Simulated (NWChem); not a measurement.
# the pair CH4AlCl···BHO2, step by step

Wanted: a single-point energy (singlet CH5AlBClO2, wB97X-D3/def2-SVP), then the energy (singlet CH4AlCl, wB97X-D3/def2-SVP), then the energy (singlet BHO2, wB97X-D3/def2-SVP), then a single-point energy (singlet CH4AlCl, wB97X-D3/def2-SVP), then a single-point energy (singlet BHO2, wB97X-D3/def2-SVP) of CH5AlBClO2 and its partners. 

The results are computed with NWChem 7.3.0.

**1. The molecule**

CH5AlBClO2 has 11 atoms, charge 0, and is taken as a singlet. The two molecules were placed rigidly side by side, at 1.3 times their contact distance; the pair isn't optimised.

Bond lengths: C1–Al2 1.938 Å, Al2–Cl3 2.105 Å, O8–B9 1.210 Å, B9–O10 1.322 Å, C1–H4 1.095 Å, C1–H5 1.091 Å, C1–H6 1.095 Å, Al2–H7 1.579 Å, O10–H11 0.960 Å. Some angles: C1–Al2–Cl3 119.4°, O8–B9–O10 177.5°, C1–Al2–H7 124.6°, Cl3–Al2–H7 116.1°, Al2–C1–H4 110.5°, Al2–C1–H5 112.6°, Al2–C1–H6 110.6°, B9–O10–H11 117.0°, H4–C1–H5 108.2°, H4–C1–H6 106.4°.

**2. The energy at wB97X-D3/def2-SVP (run 1)**

Contents of sp.nw:

```
start sp
title "CH5AlBClO2 energy"
memory total 2200 mb
charge 0

geometry units bohr noautosym nocenter noautoz
C     -1.36237915     1.00667600    -0.52715800
Al     1.60316806    -0.93917499     0.38576869
Cl     1.29816626    -3.77640979     3.15667411
H     -1.03470064     3.02358070    -0.20004641
H     -3.03705444     0.44486043     0.53713575
H     -1.77792993     0.80031791    -2.54349577
H      4.31076765    -0.55990695    -0.80891616
O      0.02154288   -14.65416469     1.34399212
B      1.42203781   -12.93793432     0.77331372
O      2.99784263   -11.07281243     0.24702500
H      2.84099536   -10.29762788    -1.38590624
end

basis "ao basis" spherical bse
* library def2-SVP
end

dft
xc wb97x-d3
grid fine
convergence energy 1e-08
maxiter 100
mulliken
print low
end

task dft energy
```

On the command line:

```console
nwchem sp.nw > sp.out
```

Log:

```text
[...]
 d= 0,ls=0.0,diis     1   -918.5918260299 -1.18D+03  1.06D-02  1.21D+00     4.3
[...]
 d= 0,ls=0.0,diis    11   -918.7449630042 -4.15D-09  2.78D-07  2.10D-09    49.9
         Total DFT energy =     -918.744963004186
      One electron energy =    -1784.341638680328
           Coulomb energy =      681.146123666189
    Exchange-Corr. energy =      -75.453296966248
 Nuclear repulsion energy =      259.905556863296
    Dispersion correction =       -0.001707887094
[...]
      Total Density - Mulliken Population Analysis
     ---------------------------------------------
    Atom       Charge   Shell Charges
 -----------   ------   -------------------------------------------------------
    1 C    6     6.43   1.99  0.86  0.30  2.12  1.15  0.01
    2 Al  13    12.31   2.00  1.98  0.91  0.07  5.92  0.82  0.40  0.21
    3 Cl  17    17.30   2.00  1.98  1.24  0.71  5.93  2.16  3.27  0.01
    4 H    1     0.93   0.72  0.18  0.03
    5 H    1     0.92   0.72  0.17  0.03
    6 H    1     0.93   0.72  0.18  0.03
    7 H    1     1.18   0.71  0.46  0.01
    8 O    8     8.16   1.99  1.10  0.59  2.83  1.64  0.02
    9 B    5     4.92   1.99  0.75  0.02  1.60  0.37  0.19
   10 O    8     8.15   1.99  1.07  0.54  2.92  1.62  0.01
[...]
```

Wall time 51 s (1 thread of Intel Xeon Platinum 8559C (Emerald Rapids), shared host); peak memory 0.13 GiB.

**3. CH4AlCl: a single-point energy at wB97X-D3/def2-SVP (run 2)**

Contents of sp.nw:

```
start sp
memory 2200 mb
geometry units bohr noautosym nocenter noautoz
  C   -1.36237915   1.00667600  -0.52715800
  Al   1.60316806  -0.93917499   0.38576869
  Cl   1.29816626  -3.77640979   3.15667411
  H   -1.03470064   3.02358070  -0.20004641
  H   -3.03705444   0.44486043   0.53713575
  H   -1.77792993   0.80031791  -2.54349577
  H    4.31076765  -0.55990695  -0.80891616
end
basis spherical bse
  * library def2-SVP
end
dft
  xc wb97x-d3
  mult 1
  grid fine
  convergence energy 1e-08
  maxiter 100
  mulliken
  print low
end
task dft energy
```

On the command line:

```console
nwchem sp.nw > sp.out
```

Log:

```text
[...]
 d= 0,ls=0.0,diis     1   -742.9138976432 -8.68D+02  7.75D-03  2.52D-01     2.0
[...]
 d= 0,ls=0.0,diis     8   -742.9453624439 -6.17D-09  1.04D-06  4.33D-09    15.8
         Total DFT energy =     -742.945362443924
      One electron energy =    -1276.192664718139
           Coulomb energy =      461.519495351778
    Exchange-Corr. energy =      -53.849496759708
 Nuclear repulsion energy =      125.578319270530
    Dispersion correction =       -0.001015588386
[...]
      Total Density - Mulliken Population Analysis
     ---------------------------------------------
    Atom       Charge   Shell Charges
 -----------   ------   -------------------------------------------------------
    1 C    6     6.43   1.99  0.86  0.30  2.12  1.15  0.01
    2 Al  13    12.30   2.00  1.98  0.91  0.07  5.92  0.82  0.40  0.20
    3 Cl  17    17.31   2.00  1.98  1.24  0.71  5.93  2.16  3.27  0.01
    4 H    1     0.93   0.72  0.18  0.03
    5 H    1     0.92   0.73  0.17  0.03
    6 H    1     0.93   0.72  0.18  0.03
    7 H    1     1.18   0.71  0.46  0.01
[...]
```

Run time: 17 s. Hardware: 1 thread of Intel Xeon Platinum 8559C (Emerald Rapids), shared host; peak memory 0.12 GiB.

**4. BHO2: the energy at wB97X-D3/def2-SVP (run 3)**

Contents of bho2.nw:

```
start bho2
title "BHO2 energy"
memory total 2200 mb
geometry noautosym nocenter noautoz
O      0.011400    -7.754650     0.711210
B      0.752510    -6.846460     0.409220
O      1.586390    -5.859480     0.130720
H      1.503390    -5.449270    -0.733390
end
basis spherical bse
O library def2-SVP
B library def2-SVP
H library def2-SVP
end
dft
xc wb97x-d3
grid fine
convergence energy 1e-08
maxiter 100
mulliken
print low
end
task dft energy
```

On the command line:

```console
nwchem bho2.nw > bho2.out
```

Log:

```text
[...]
 d= 0,ls=0.0,diis     1   -175.6780815898 -2.30D+02  2.37D-02  9.57D-01     0.6
[...]
 d= 0,ls=0.0,diis     9   -175.7993651005 -8.24D-09  2.61D-06  1.05D-08     5.0
         Total DFT energy =     -175.799365100489
      One electron energy =     -347.660727673980
           Coulomb energy =      139.461063457784
    Exchange-Corr. energy =      -21.605103167227
 Nuclear repulsion energy =       54.005586363613
    Dispersion correction =       -0.000184080679
[...]
      Total Density - Mulliken Population Analysis
     ---------------------------------------------
    Atom       Charge   Shell Charges
 -----------   ------   -------------------------------------------------------
    1 O    8     8.15   1.99  1.10  0.59  2.83  1.63  0.02
    2 B    5     4.92   1.99  0.75  0.02  1.60  0.37  0.19
    3 O    8     8.15   1.99  1.06  0.54  2.92  1.63  0.01
    4 H    1     0.78   0.67  0.04  0.07
[...]
```

It took 5.7 s on 1 thread of Intel Xeon Platinum 8559C (Emerald Rapids), shared host; peak memory 0.12 GiB.

**5. CH4AlCl among ghost functions: the energy at wB97X-D3/def2-SVP (with ghost functions) (run 4)**

Contents of run.nw:

```
start run
title "CH4AlCl energy"
memory 2200 mb

geometry units angstroms noautosym nocenter noautoz
C     -0.720940     0.532710    -0.278960
Al     0.848360    -0.496990     0.204140
Cl     0.686960    -1.998390     1.670440
H     -0.547540     1.600010    -0.105860
H     -1.607140     0.235410     0.284240
H     -0.940840     0.423510    -1.345960
H      2.281160    -0.296290    -0.428060
bqO      0.011400    -7.754650     0.711210
bqB      0.752510    -6.846460     0.409220
bqO      1.586390    -5.859480     0.130720
bqH      1.503390    -5.449270    -0.733390
end

basis spherical bse
C library def2-SVP
Al library def2-SVP
Cl library def2-SVP
H library def2-SVP
bqO library O def2-SVP
bqB library B def2-SVP
bqH library H def2-SVP
end

dft
xc wb97x-d3
mult 1
grid fine
convergence energy 1e-08
iterations 100
mulliken
print low
end

task dft
```

On the command line:

```console
nwchem run.nw > run.out
```

Log:

```text
[...]
 d= 0,ls=0.0,diis     1   -742.9141050955 -8.68D+02  4.64D-03  2.52D-01     3.8
[...]
 d= 0,ls=0.0,diis     8   -742.9455722660 -6.13D-09  6.26D-07  4.38D-09    33.6
         Total DFT energy =     -742.945572266005
      One electron energy =    -1276.184752889794
           Coulomb energy =      461.510851473234
    Exchange-Corr. energy =      -53.848983581000
 Nuclear repulsion energy =      125.578328320007
    Dispersion correction =       -0.001015588453
[...]
      Total Density - Mulliken Population Analysis
     ---------------------------------------------
    Atom       Charge   Shell Charges
 -----------   ------   -------------------------------------------------------
    1 C    6     6.43   1.99  0.86  0.30  2.12  1.15  0.01
    2 Al  13    12.30   2.00  1.98  0.91  0.07  5.92  0.82  0.40  0.20
    3 Cl  17    17.31   2.00  1.98  1.24  0.71  5.93  2.16  3.27  0.01
    4 H    1     0.93   0.72  0.18  0.03
    5 H    1     0.92   0.73  0.17  0.03
    6 H    1     0.93   0.72  0.18  0.03
    7 H    1     1.18   0.71  0.46  0.01
    8 X    0    -0.00  -0.00 -0.00  0.00 -0.00 -0.00 -0.00
    9 X    0     0.00  -0.00 -0.00  0.00 -0.00  0.00 -0.00
   10 X    0    -0.00  -0.00  0.00 -0.00 -0.00  0.00  0.00
[...]
```

Wall time 34 s (1 thread of Intel Xeon Platinum 8559C (Emerald Rapids), shared host); peak memory 0.13 GiB.

**6. BHO2 among ghost functions: the energy at wB97X-D3/def2-SVP (with ghost functions) (run 5)**

Contents of job.nw:

```
start job
memory stack 880 mb heap 220 mb global 1100 mb

geometry units angstroms noautosym nocenter noautoz
 O        0.011400      -7.754650       0.711210
 B        0.752510      -6.846460       0.409220
 O        1.586390      -5.859480       0.130720
 H        1.503390      -5.449270      -0.733390
 bqC     -0.720940     0.532710    -0.278960
 bqAl     0.848360    -0.496990     0.204140
 bqCl     0.686960    -1.998390     1.670440
 bqH     -0.547540     1.600010    -0.105860
 bqH     -1.607140     0.235410     0.284240
 bqH     -0.940840     0.423510    -1.345960
 bqH      2.281160    -0.296290    -0.428060
end

basis spherical bse
 O library def2-SVP
 B library def2-SVP
 H library def2-SVP
 bqC library C def2-SVP
 bqAl library Al def2-SVP
 bqCl library Cl def2-SVP
 bqH library H def2-SVP
end

dft
 xc wb97x-d3
 mult 1
 grid fine
 convergence energy 1e-08
 iterations 100
 mulliken
 print low
end

task dft
```

On the command line:

```console
nwchem job.nw > job.out
```

Log:

```text
[...]
 d= 0,ls=0.0,diis     1   -175.6781561028 -2.30D+02  9.54D-03  9.57D-01     2.5
[...]
 d= 0,ls=0.0,diis     9   -175.7994410503 -8.27D-09  1.05D-06  1.05D-08    30.9
         Total DFT energy =     -175.799441050307
      One electron energy =     -347.659142998550
           Coulomb energy =      139.459221002124
    Exchange-Corr. energy =      -21.604921336815
 Nuclear repulsion energy =       54.005586363613
    Dispersion correction =       -0.000184080679
[...]
      Total Density - Mulliken Population Analysis
     ---------------------------------------------
    Atom       Charge   Shell Charges
 -----------   ------   -------------------------------------------------------
    1 O    8     8.15   1.99  1.10  0.59  2.83  1.63  0.02
    2 B    5     4.92   1.99  0.75  0.02  1.60  0.37  0.19
    3 O    8     8.15   1.99  1.06  0.54  2.92  1.63  0.01
    4 H    1     0.78   0.67  0.04  0.07
    5 X    0    -0.00  -0.00 -0.00  0.00 -0.00 -0.00 -0.00
    6 X    0     0.00  -0.00 -0.00 -0.00  0.00 -0.00 -0.00  0.00 -0.00
    7 X    0    -0.00   0.00  0.00  0.00 -0.00 -0.00 -0.00  0.00  0.00
    8 X    0    -0.00  -0.00  0.00 -0.00
    9 X    0    -0.00  -0.00 -0.00 -0.00
   10 X    0    -0.00  -0.00 -0.00 -0.00
[...]
```

Run time: 32 s. Hardware: 1 thread of Intel Xeon Platinum 8559C (Emerald Rapids), shared host; peak memory 0.13 GiB.

**7. Summary of results**

| quantity | value |
| --- | --- |
| run 1, wB97X-D3/def2-SVP: total energy | -918.74496 Eh |
| run 1, wB97X-D3/def2-SVP: dispersion energy | -4.48 kJ/mol |
| CH4AlCl: total energy | -742.94536 Eh |
| CH4AlCl: dispersion energy | -2.67 kJ/mol |
| BHO2: total energy | -175.79937 Eh |
| BHO2: dispersion energy | -0.48 kJ/mol |
| CH4AlCl among ghost functions: total energy | -742.94557 Eh |
| CH4AlCl among ghost functions: dispersion energy | -2.67 kJ/mol |
| BHO2 among ghost functions: total energy | -175.79944 Eh |
| BHO2 among ghost functions: dispersion energy | -0.48 kJ/mol |
| interaction energy of the rigid parts CH4AlCl and BHO2 (parts in their own basis; closest atoms 4.25 Å apart) | -0.006 eV |
| interaction energy of the rigid parts CH4AlCl and BHO2 (parts in the whole basis, counterpoise; closest atoms 4.25 Å apart) | 0.001 eV |

The interaction energy of the rigid parts CH4AlCl and BHO2 (parts in their own basis; closest atoms 4.25 Å apart) is −0.01 eV (−0.6 kJ/mol). Without counterpoise this holds the superposition error of the basis. The interaction energy of the rigid parts CH4AlCl and BHO2 (parts in the whole basis, counterpoise; closest atoms 4.25 Å apart) is 0.00 eV (0.1 kJ/mol). The basis-set superposition error is 0.8 kJ/mol. It is larger than the uncorrected attraction, which is thus an artefact of the basis. Mulliken charges (run 1, wB97X-D3/def2-SVP) run from -0.43 on C1 to +0.69 on Al2; they depend strongly on the basis. Mulliken charges (BHO2) run from -0.15 on O1 to +0.22 on H4; they depend strongly on the basis.
